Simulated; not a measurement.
# Monolayer W2S2N (M2XT2-fcc type, a generated structure): what a tunnelling microscope would see

The task: relax monolayer W2S2N (M2XT2-fcc type, a generated structure) and compute the vacuum tail of its states by energy, as an STM tip samples it.

Program: an electronic-structure code. Level of theory: DFT PBE+D3(BJ), scalar-relativistic, plane waves, PAW. These are calculated values, not measurements.

## Step 1: The system as given

The structure is trigonal, space group P-3m1 (No. 164). The conventional cell has a = 3.079 Å, b = 3.079 Å, c = 26.113 Å, α = 90.00°, β = 90.00°, γ = 120.00°. W (site symmetry 3m) is surrounded by 3 N at 2.17 Å and 3 S at 2.54 Å. N (site symmetry -3m) is surrounded by 6 W at 2.17 Å. S (site symmetry 3m) is surrounded by 3 W at 2.54 Å.

As a file:

```
CELL_PARAMETERS angstrom
3.07856 0.00000 0.00000
-1.53928 2.66611 0.00000
0.00000 0.00000 26.11290
ATOMIC_POSITIONS crystal
W 0.33333 0.66667 0.54754
W 0.66667 0.33333 0.45246
N 0.00000 0.00000 0.50000
S 0.66667 0.33333 0.61705
S 0.33333 0.66667 0.38295
```

Free-standing sheet.

## Step 2: Relaxing the sheet and its cell in the plane

Input file input.yaml:

```yaml
crystal:
  lattice:
    - [3.07856, 0.0, 0.0]
    - [-1.53928, 2.66611117, 0.0]
    - [0.0, 0.0, 26.1129049295]
  atoms:
    - { symbol: W, position: [0.33333333, 0.66666667, 0.5475392917] }
    - { symbol: W, position: [0.66666667, 0.33333333, 0.4524607083] }
    - { symbol: "N", position: [0.0, 0.0, 0.5] }
    - { symbol: S, position: [0.66666667, 0.33333333, 0.6170475852] }
    - { symbol: S, position: [0.33333333, 0.66666667, 0.3829524148] }
basis:
  ecutwfc: 420.0
  fft_grid_basis: typed
kpoints:
  mp_grid: { grid: [12, 12, 1] }
hamiltonian:
  xc: pbe
  dispersion: d3bj
  pseudopotentials: { kind: paw }
scf:
  occupations: { method: gaussian, width: 0.05 }
output:
  forces: true
  eigenvalues: true
  stress: true
efield:
  axis: 3
  dipole_correction: true
  ramp_width: 0.04
relax:
  adjacent_minimum: "off"
  f_tol: 0.02
  max_steps: 60
  cell: { fix: [c, alpha, beta], stress_tol: 0.05 }
```

On the command line:

```bash
$ dft run input.yaml --threads 1 --pin off --max-ram 2211MiB --backend cpu --events-out ev --progress --plain --runs-dir out
```

The log of the run:

```text
Warning: RAYON_NUM_THREADS=1 ignored (pool sized by the plan → 1); use --threads N
Engine: dft, aarch64-unknown-linux-gnu
Pseudopotentials: kind: paw
Pseudopotential: W, paw, valence charge 14, recommended cutoff 420 eV (normal), W.paw
Pseudopotential: N, paw, valence charge 5, recommended cutoff 420 eV (normal), N.paw
Pseudopotential: S, paw, valence charge 6, recommended cutoff 420 eV (normal), S.paw
Functional definition: PBE
  parameter kappa = 0.804
  parameter beta = 0.06672455060314922
  exchange = pbe_x(kappa = kappa, mu = beta*pi^2/3)
  correlation = pbe_c(beta = beta)
Crystal: 5 atoms, lattice volume = 214.329 Å³
Basis set: ecut = 420 eV, 4191 PW (Γ), exchange–correlation on 48×48×360 points (8 copies of the dense FFT grid, shifted against one another)
Bands: 28, of which v1, the nominal top of the filled ones, is band 23 counted from 1 (22 counted from 0)
Symmetry: 6 space group operations
k-points: 19 of 144 (time reversal used)
Non-local potential: W, projectors of the file, l = 0: 3, l = 1: 2, l = 2: 2, l = 3: 1
Non-local potential: N, projectors of the file, l = 0: 2, l = 1: 2, l = 2: 1
Non-local potential: S, projectors of the file, l = 0: 2, l = 1: 2, l = 2: 2
PAW form: soft (Blöchl's): semilocal exchange-correlation on the pseudo side does not see the compensation charge
PAW one-centre angular grid: W, 590 points (default); XC on 64 Gauss nodes
PAW one-centre angular grid: N, 110 points (default); XC on 64 Gauss nodes
PAW one-centre angular grid: S, 110 points (default); XC on 64 Gauss nodes
Initial density: superposition of atomic densities (neutral atoms: chi_scale 0, normalization atom), corrected by the library's trained network
Initial wavefunctions: pseudopotential atomic-orbital guess
Functional: x = pbe(κ = 0.804, μ = 0.2195149727645171), c = pbe(β = 0.06672455060314922)
SCF iter   1: F=—  HF=-22959.964847 eV  |F-HF|=—  |Δ(HF+E_count)|=         —  Δρ=4.48e-3  dr2=1.86e-1  ethr=1.77e-3  p=0.000 e·Å  D=2.34e-14 V/Å  ΔV_dip=-0.00 eV  dr2_dipole=2.41e-7  V_vac-E_F(+/−)=5.08/5.08 eV  ⟨swp⟩=9.3  Hψ=3181  notcnv=0
efield: sawtooth ramp at fractional position 0.9800 (placed from the atoms, in the widest stretch of the axis that holds none; the zero of the levels goes with the place), width 0.0400; the density the first Hamiltonian is built on has a dipole p = 0.000 e·Å; the dipole correction subtracts the counter field D = 2.34e-14 V/Å, which shifts the + side's vacuum level by -0.00 eV against the − side's; the planar-averaged density in the ramp window peaks in size at 4.1e-6 e/Å³
preconditioner: auto → LDOS  [metal: Δε(μ)=0.026 eV  Ē_g=8.242 eV  σ=0.050 eV  W_gap=0.28  n_scr=16 (ndim 8)  ℏωp=13.7 eV  f_vac=0.632  D(μ)=3.73/eV (n_scr^D=14)  β→1.0]
SCF iter   2: F=—  HF=-22959.949544 eV  |F-HF|=—  |Δ(HF+E_count)|=   1.53e-2  Δρ=2.40e-3  dr2=1.52e-2  ethr=4.13e-4  p=-0.000 e·Å  D=-3.10e-5 V/Å  ΔV_dip=0.00 eV  dr2_dipole=4.72e-7  V_vac-E_F(+/−)=4.90/4.90 eV  ⟨swp⟩=3.2  Hψ=1064  notcnv=0  defer=16
SCF iter   3: F=—  HF=-22959.946856 eV  |F-HF|=—  |Δ(HF+E_count)|=   2.69e-3  Δρ=6.22e-4  dr2=2.98e-3  ethr=3.37e-5  p=-0.000 e·Å  D=-8.78e-6 V/Å  ΔV_dip=0.00 eV  dr2_dipole=3.05e-8  V_vac-E_F(+/−)=4.92/4.92 eV  ⟨swp⟩=2.4  Hψ=1050  notcnv=0  defer=16
SCF iter   4: F=—  HF=-22959.946269 eV  |F-HF|=—  |Δ(HF+E_count)|=   5.87e-4  Δρ=1.87e-4  dr2=2.15e-4  ethr=6.62e-6  p=-0.000 e·Å  D=-5.12e-6 V/Å  ΔV_dip=0.00 eV  dr2_dipole=4.47e-9  V_vac-E_F(+/−)=4.91/4.91 eV  ⟨swp⟩=3.3  Hψ=1118  notcnv=0  defer=16
SCF iter   5: F=—  HF=-22959.946268 eV  |F-HF|=—  |Δ(HF+E_count)|=   1.09e-6  Δρ=6.62e-5  dr2=1.36e-5  ethr=4.77e-7  p=-0.000 e·Å  D=-1.45e-6 V/Å  ΔV_dip=0.00 eV  dr2_dipole=3.09e-10  V_vac-E_F(+/−)=4.91/4.91 eV  ⟨swp⟩=2.1  Hψ=729  notcnv=0  defer=16
SCF iter   6: F=—  HF=-22959.946415 eV  |F-HF|=—  |Δ(HF+E_count)|=   1.47e-4  Δρ=1.83e-5  dr2=6.36e-7  ethr=3.02e-8  p=-0.000 e·Å  D=-2.61e-7 V/Å  ΔV_dip=0.00 eV  dr2_dipole=6.63e-13  V_vac-E_F(+/−)=4.91/4.91 eV  ⟨swp⟩=2.1  Hψ=806  notcnv=0  defer=16
SCF iter   7: F=-22959.946417 eV  HF=-22959.946417 eV  |F-HF|=5.24e-8  |Δ(HF+E_count)|=   1.30e-6  Δρ=4.83e-6  dr2=8.79e-8  ethr=2.22e-10  p=0.000 e·Å  D=3.70e-8 V/Å  ΔV_dip=-0.00 eV  dr2_dipole=4.20e-12  V_vac-E_F(+/−)=4.91/4.91 eV  ⟨swp⟩=13.6  Hψ=3197  notcnv=0
SCF 1 converged in 7 iterations: F = -22959.946417 eV  dr2 = 8.79e-8
relax step   1: F+E_penalty+E_count = -22959.94641661 eV  Δ(F+E_penalty+E_count) = +0.000e0 eV  max|allowed force component| = 3.160e0 eV/Å  Δτ_max = 0.0000 Å  P = -3.058 GPa  Ω = 214.329 Å³  fix = [c, alpha, beta]  reactions: c -5.128 GPa  (7 SCF iters, dr2 threshold 1.00e-7 eV, accepted)
[... from here on, the SCF cycles and remarks between the steps are left out ...]
relax step   2: F+E_penalty+E_count = -22960.46664385 eV  Δ(F+E_penalty+E_count) = -5.202e-1 eV  max|allowed force component| = 1.404e0 eV/Å  Δτ_max = 0.1903 Å  P = +2.839 GPa  Ω = 210.708 Å³  energy of the carried Pulay correction = +1.277e-3 eV  fix = [c, alpha, beta]  reactions: c +5.263 GPa  (7 SCF iters, dr2 threshold 5.00e-7 eV, accepted)
relax step   3: F+E_penalty+E_count = -22960.63495303 eV  Δ(F+E_penalty+E_count) = -1.683e-1 eV  max|allowed force component| = 5.022e-1 eV/Å  Δτ_max = 0.1936 Å  P = -1.266 GPa  Ω = 207.248 Å³  energy of the carried Pulay correction = +2.517e-3 eV  fix = [c, alpha, beta]  reactions: c -1.060 GPa  (7 SCF iters, dr2 threshold 5.00e-7 eV, accepted)
relax step   4: F+E_penalty+E_count = -22960.66203340 eV  Δ(F+E_penalty+E_count) = -2.708e-2 eV  max|allowed force component| = 5.796e-2 eV/Å  Δτ_max = 0.0206 Å  P = -0.138 GPa  Ω = 203.782 Å³  energy of the carried Pulay correction = +3.780e-3 eV  fix = [c, alpha, beta]  reactions: c -0.132 GPa  (6 SCF iters, dr2 threshold 5.00e-7 eV, accepted)
relax step   5: F+E_penalty+E_count = -22960.66245329 eV  Δ(F+E_penalty+E_count) = -4.199e-4 eV  max|allowed force component| = 4.002e-2 eV/Å  Δτ_max = 0.0038 Å  P = +0.077 GPa  Ω = 203.141 Å³  energy of the carried Pulay correction = +4.016e-3 eV  fix = [c, alpha, beta]  reactions: c +0.091 GPa  (5 SCF iters, dr2 threshold 2.10e-7 eV, accepted)
relax step   6: F+E_penalty+E_count = -22960.66249089 eV  Δ(F+E_penalty+E_count) = -3.760e-5 eV  max|allowed force component| = 1.925e-3 eV/Å  Δτ_max = 0.0009 Å  P = -0.001 GPa  Ω = 203.281 Å³  energy of the carried Pulay correction = +3.965e-3 eV  fix = [c, alpha, beta]  reactions: c -0.001 GPa  (4 SCF iters, dr2 threshold 1.00e-7 eV, accepted)
relax step   7: F+E_penalty+E_count = -22960.65939120 eV  Δ(F+E_penalty+E_count) = +3.100e-3 eV  max|allowed force component| = 1.648e-3 eV/Å  Δτ_max = 0.0000 Å  P = -0.022 GPa  Ω = 203.281 Å³  fix = [c, alpha, beta]  reactions: c -0.013 GPa  stress off target by 2.65e-2 GPa on what of the cell is left free  SCF on the basis re-selected at this cell (its energy is not comparable with the rows above)  (7 SCF iters)
basis re-selected at this cell: Δ(F+E_penalty+E_count) = +3.100e-3 eV, ΔP = -0.021 GPa vs the last step (what re-selecting the basis moved, of the pressure what is left beyond the Pulay correction that the steps carried, after the strain that the cell walked since its last selection, with what the two solves' SCF thresholds leave and, on support functions, any second-order correction that the steps lacked; it is no measure of the basis error at this ecutwfc). This SCF's stress stands 2.65e-2 GPa from its target on what of the cell is left free (relax.cell.stress_tol is 5.00e-2 GPa) and its largest allowed force component is 1.65e-3 eV/Å (relax.f_tol is 2.00e-2 eV/Å): within both
SCF converged after 7 iterations
Free energy (F): -22960.659391 eV
Harris-Foulkes:  -22960.659391 eV  (|F-HF|=1.09e-10)
Internal energy: -22960.655374 eV  (E = F + TS)
E sigma→0 (E₀):  -22960.657383 eV
Entropy (-TS):   -0.004017 eV (-0.803 meV/atom)
Fermi energy:    2.179274 eV
Dipole field:    D = 0.000000 V/Å  (p = 0.000000 e·Å, saw-weighted, corrected)
Work function:   Φ+ = 4.9693 eV   Φ− = 4.9693 eV
Levels:          The Fermi level and band energies are counted from a zero that moves with the ramp; work functions are not
--- Per-component energies (eV) ---
  E_band       = -858.889068
  E_kinetic    = 1251.607366
  E_local      = -57294.100561  (includes V_loc(G=0)·N_el)
  E_nonlocal   = 104.203121
  E_hartree    = 28045.126002
  E_xc         = -789.987005
  E_vxc        = -731.419185  (∫ρ·V_xc dr)
  E_paw        = -18453.026750  (= ΣΔE_a)
  E_vpaw       = -279.431750  (= ΣTr[D̂ρ^β])
  E_aug_tail   = -0.000054  (compensation charges beyond the density's cutoff)
  E_efield     = 0.000000  (sawtooth field / dipole correction)
  E_vefield    = -0.000000  (∫n·V_field dr)
  E_ewald      = 24177.378912
  E_disp       = -1.856405  (pairwise vdW)
  E_smearing   = -0.004017  (= −TS)
  E_closure    = -0.000000  (closes the sum)
  Σ components = -22960.659391   (vs F -22960.659391, Δ=0.00e0)
--- Forces (eV/Å), atoms counted from 1 ---
  atom   1  W      0.00000000    -0.00000000    -0.00016945
  atom   2  W      0.00000000     0.00000000     0.00016926
  atom   3  N      0.00000000     0.00000000    -0.00000004
  atom   4  S      0.00000000     0.00000000    -0.00164762
  atom   5  S     -0.00000000    -0.00000000     0.00164783
  max |Σ_I F_I| component: 1.18e-8 eV/Å
--- Stress (GPa, compression-positive) ---
       -0.026454       0.000000       0.000000
        0.000000      -0.026454      -0.000000
        0.000000      -0.000000      -0.013359
  P = ⅓ Tr σ = -0.0221 GPa (-0.221 kbar)
--- Band table (eV; the first three rows and the last of 19) ---
  k-point 0: bands = ["-72.6870", "-72.6792", "-37.1161", "-36.9309", "-36.7028", "-36.7028", "-36.6918", "-36.6918", "-15.1875", "-13.1636", "-12.6292", "-6.6664", "-4.1762", "-3.1170", "-3.1170", "-1.6022", "-0.6173", "-0.6173", "-0.0384", "1.4539", "1.4539", "1.4632", "1.4632", "1.6508", "2.3171", "2.3171", "4.8759", "4.8759"]
[... 3 lines left out ...]
--- Relaxed structure (6 steps of the walk, 6 accepted, 1 SCFs on fresh bases) ---
  F+E_penalty+E_count = -22960.65939120 eV   max|allowed force component| = 1.648e-3 eV/Å   (the final SCF, on the basis selected at the relaxed cell)
  cell:  # Å, volume = 203.2808 Å³
    - [2.9981630840213693, -4.2271708550712105e-33, -6.302366831200152e-81]
    - [-1.4990815420106847, 2.596485395451204, 9.128170491966118e-81]
    - [-5.3457819826046985e-80, 5.8540880489849854e-80, 26.1129049295]
  atoms:
    - { symbol: W, position: [0.33333333333333337, 0.6666666666666667, 0.5538684314561829] }
    - { symbol: W, position: [0.6666666666666667, 0.33333333333333337, 0.446131568712707] }
    - { symbol: N, position: [1.3079134521747997e-25, -4.339330919149991e-30, 0.5000000001202813] }
    - { symbol: S, position: [0.6666666666666667, 0.33333333333333337, 0.6171851671910259] }
    - { symbol: S, position: [0.33333333333333337, 0.6666666666666667, 0.3828148325198025] }
```

Run time: 2.6 min. Hardware: 1 thread of Arm Neoverse N1, shared host; peak memory 0.45 GiB.

The steps of the relaxation:

| step | energy from step 1 (eV/cell) | largest force component (eV/Å) |
| --- | --- | --- |
| 1 | 0.0000 | 3.1602 |
| 2 | -0.5202 | 1.4037 |
| 3 | -0.6885 | 0.5022 |
| 4 | -0.7156 | 0.0580 |
| 5 | -0.7160 | 0.0400 |
| 6 | -0.7161 | 0.0019 |
| 7 | -0.7130 | 0.0016 |

Step 1 is the start. Step 7 repeats the geometry before it on a plane-wave basis chosen anew for that cell, so its energy need not be comparable with the rows above.

|  | before | after | change |
| --- | --- | --- | --- |
| a (Å) | 3.079 | 2.998 | -2.6 % |
| b (Å) | 3.079 | 2.998 | -2.6 % |
| γ (°) | 120.00 | 120.00 | +0.0 % |
| thickness between outer atoms (Å) | 6.113 | 6.120 | +0.1 % |

The cell repeats along c, and a dipole correction in the vacuum removes the field between the copies.

Read from this run: work function 4.97 eV.

## Step 3: The cell for the images

Clean surface before relaxation. Layers, bottom to top:

```csv
plane,atoms per cell,height over the lowest (Å)
1,S,0.00
2,W,1.65
3,N,3.06
4,W,4.47
5,S,6.12
```

[end of part 1 of 2]
